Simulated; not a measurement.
# TaF5: the cost of one run

Program: an electronic-structure code. Level of theory: DFT PBE, scalar-relativistic, plane waves, PAW. These are calculated values, not measurements.

1 further run of the same task is left out (it didn't finish).

**1. The starting structure**

The structure is cubic, space group F-43m (No. 216). The conventional cell has a = 6.943 Å, b = 6.943 Å, c = 6.943 Å, α = 90.00°, β = 90.00°, γ = 90.00°. Ta (site symmetry -43m) is surrounded by 16 F at 2.88 to 3.01 Å. Around F (site symmetry -43m) lie 12 F at 2.88 Å and 4 Ta at 3.01 Å. F (site symmetry 3m) is surrounded by 9 F at 2.45 to 2.88 Å and 3 Ta at 2.88 Å.

Structure file:

```cif
data_structure
_symmetry_space_group_name_H-M 'F-43m'
_symmetry_Int_Tables_number 216
_cell_length_a 6.9433
_cell_length_b 6.9433
_cell_length_c 6.9433
_cell_angle_alpha 90.000
_cell_angle_beta 90.000
_cell_angle_gamma 90.000
_cell_volume 334.74
loop_
_atom_site_label
_atom_site_type_symbol
_atom_site_symmetry_multiplicity
_atom_site_Wyckoff_symbol
_atom_site_fract_x
_atom_site_fract_y
_atom_site_fract_z
_atom_site_occupancy
Ta1 Ta 4 a 0.00000 0.00000 0.00000 1
F1 F 4 d 0.25000 0.25000 0.75000 1
F2 F 16 e 0.62500 0.12500 0.87500 1
```

The cell is invented: species swapped into a database cell of ZrNi5 (F-43m, No. 216), with Ta on the Zr sites and F on the Ni sites. Its size is a rough estimate.

**2. Probe: one point on a coarse mesh**

Contents of input.yaml:

```yaml
crystal:
  lattice:
    - [0.0, 3.47167335, 3.47167335]
    - [3.47167335, 0.0, 3.47167335]
    - [3.47167335, 3.47167335, 0.0]
  atoms:
    - { symbol: Ta, position: [0.0, 0.0, 0.0] }
    - { symbol: F, position: [0.25, 0.25, 0.25] }
    - { symbol: F, position: [0.125, 0.625, 0.625] }
    - { symbol: F, position: [0.625, 0.625, 0.625] }
    - { symbol: F, position: [0.625, 0.125, 0.625] }
    - { symbol: F, position: [0.625, 0.625, 0.125] }
basis:
  ecutwfc: 420
kpoints:
  mp_grid: { grid: [4, 4, 4] }
hamiltonian:
  xc: pbe
scf:
  occupations: { method: gaussian, width: 0.1 }
  lower_state_search: "off"
output:
  forces: true
  stress: true
  eigenvalues: true
```

Launch:

```console
> dft run input.yaml --threads 1 --pin off --max-ram 2560MiB --backend cpu --events-out ev --progress --plain --runs-dir out
```

**Question.** How long does this run take on 1 thread of Intel Xeon at 2.50GHz (Skylake/Cascade Lake), shared host, and how much memory does it need?

About 3.7 s, with a peak of 0.33 GiB.
